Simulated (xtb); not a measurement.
**GeH3OF (SMILES [OH][GeH2][F]) at GFN2-xTB**

Aim: a geometry optimisation of GeH3OF. 

The calculation is run with xtb 6.7.1.

6 further runs of the same task are left out: 6 set aside as unsound or not needed.

## 1. The system as given

GeH3OF: 6 atoms, total charge 0, spin state singlet. SMILES: `[OH][GeH2][F]`. Geometry: a GFN2-xTB relaxation, a rough one for these elements and not checked as a minimum. This is one conformer, not always the lowest. The run starts from this shape.

Bond lengths: O1–Ge2 1.720 Å, Ge2–F3 1.718 Å, O1–H4 0.954 Å, Ge2–H5 1.498 Å, Ge2–H6 1.498 Å. Angles: O1–Ge2–F3 100.4°, O1–Ge2–H5 112.9°, O1–Ge2–H6 112.6°, F3–Ge2–H5 105.1°, F3–Ge2–H6 104.9°, Ge2–O1–H4 121.0°, H5–Ge2–H6 118.6°.

## 2. A structure relaxation at GFN2-xTB

The input, .CHRG:

```
0
```

The input, .UHF:

```
0
```

The input, mol.xyz:

```xyz
6
FGeH3O
O     -1.07721000    -0.54979000    -0.50167000
Ge     0.34708000     0.14652000     0.16427000
F      1.16502000    -1.26803000     0.69530000
H     -1.75254000    -0.00365000    -0.89570000
H      1.24170000     0.74769000    -0.87580000
H      0.07595000     0.92725000     1.41360000
```

Launch:

```console
$ xtb mol.xyz --opt vtight > xtb.out 2> xtb.err
```

What it wrote:

```text
* xtb version 6.7.1
[...]
          :  # basis functions                  21          :
[...]
          :  # electrons                        20          :
[...]
          :  Hamiltonian                  GFN2-xTB          :
[...]
          :  net charge                          0          :
          :  unpaired electrons                  0          :
[...]
   *** convergence criteria satisfied after 12 iterations ***
[...]
   *** GEOMETRY OPTIMIZATION CONVERGED AFTER 4 ITERATIONS ***
[...]
   *** convergence criteria satisfied after 3 iterations ***
[...]
         ::                     SUMMARY                     ::
         :::::::::::::::::::::::::::::::::::::::::::::::::::::
         :: total energy             -12.319693506394 Eh    ::
         :: gradient norm              0.000065165775 Eh/a0 ::
         :: HOMO-LUMO gap              7.982225695769 eV    ::
         ::.................................................::
         :: SCC energy               -12.359807142821 Eh    ::
         :: -> isotropic ES            0.027827452928 Eh    ::
         :: -> anisotropic ES          0.000290572569 Eh    ::
         :: -> anisotropic XC         -0.000724107293 Eh    ::
         :: -> dispersion             -0.001962366255 Eh    ::
         :: repulsion energy           0.040113636427 Eh    ::
         :: add. restraining           0.000000000000 Eh    ::
         :: total charge              -0.000000000000 e     ::
         :::::::::::::::::::::::::::::::::::::::::::::::::::::
[...]
        10        2.0000           -0.4474440             -12.1756 (HOMO)
        11                         -0.1541026              -4.1933 (LUMO)
[...]
     #   Z          covCN         q      C6AA      α(0)
     1   8 O        1.588    -0.422    21.316     6.231
     2  32 Ge       3.379     0.319   173.695    24.093
     3   9 F        0.716    -0.260    11.884     4.071
     4   1 H        0.809     0.319     0.665     1.281
     5   1 H        0.938     0.022     2.701     2.569
     6   1 H        0.938     0.022     2.699     2.569
[...]
     #   Z sym  total        # sym  WBO       # sym  WBO       # sym  WBO
 ---------------------------------------------------------------------------
     1   8 O    2.262 --     2 Ge   1.235     4 H    0.872
     2  32 Ge   3.957 --     1 O    1.235     3 F    1.118     6 H    0.792
                             5 H    0.792
     3   9 F    1.240 --     2 Ge   1.118
     4   1 H    0.898 --     1 O    0.872
     5   1 H    1.000 --     2 Ge   0.792     6 H    0.103
     6   1 H    1.000 --     2 Ge   0.792     5 H    0.103
 ---------------------------------------------------------------------------
[...]
molecular dipole:
                 x           y           z       tot (Debye)
 q only:       -0.508       1.218      -0.359
   full:       -0.659       1.395      -0.451       4.086
molecular quadrupole (traceless):
[...]
          | TOTAL ENERGY              -12.319693506394 Eh   |
          | GRADIENT NORM               0.000065165775 Eh/α |
          | HOMO-LUMO GAP               7.982225695769 eV   |
           -------------------------------------------------
[...]
```

Standard error:

```text
normal termination of xtb
```

It also wrote xtbopt.xyz:

```text
6
 energy: -12.319693506394 gnorm: 0.000065165775 xtb: 6.7.1
O           -1.07683056780488       -0.55002438387897       -0.50257771990808
Ge           0.34653009526172        0.14655742708343        0.16540615168571
F            1.16543013717972       -1.26770222984685        0.69452886737768
H           -1.75172297131754       -0.00323049572133       -0.89565901036781
H            1.24085967646654        0.74637783561213       -0.87636377337966
H            0.07573363021444        0.92801184675158        1.41466548459216
```

It took 0.25 s on 1 thread of Intel Xeon at 2.50GHz (Skylake/Cascade Lake), shared host.

Steps, from the record of the run:

| step | energy from the first frame kept (eV) |
| --- | --- |
| 0 | 0.0000 |
| 1 | 0.0000 |
| 2 | 0.0000 |
| 3 | 0.0000 |

After the run. Bond lengths: O1–Ge2 1.720 Å, Ge2–F3 1.718 Å, O1–H4 0.953 Å, Ge2–H5 1.498 Å, Ge2–H6 1.498 Å. Angles: O1–Ge2–F3 100.4°, O1–Ge2–H5 112.7°, O1–Ge2–H6 112.7°, F3–Ge2–H5 105.0°, F3–Ge2–H6 105.0°, Ge2–O1–H4 120.9°, H5–Ge2–H6 118.6°.

## 3. Results

Level: GFN2-xTB.

```
                      quantity         value
       total energy at the end  -12.31969 Eh
                 dipole moment        4.09 D
                   HOMO energy     -12.18 eV
                   LUMO energy      -4.19 eV
                 HOMO–LUMO gap       7.98 eV
             dispersion energy  -5.15 kJ/mol
mean polarisability (D4 model)    40.8 bohr³
```

In words: At the final geometry: Bond lengths: O1–Ge2 1.720 Å, Ge2–F3 1.718 Å, O1–H4 0.953 Å, Ge2–H5 1.498 Å, Ge2–H6 1.498 Å. Angles: O1–Ge2–F3 100.4°, O1–Ge2–H5 112.7°, O1–Ge2–H6 112.7°, F3–Ge2–H5 105.0°, F3–Ge2–H6 105.0°, Ge2–O1–H4 120.9°, H5–Ge2–H6 118.6°. The optimisation took 4 steps and changed the energy by -0.000 eV.
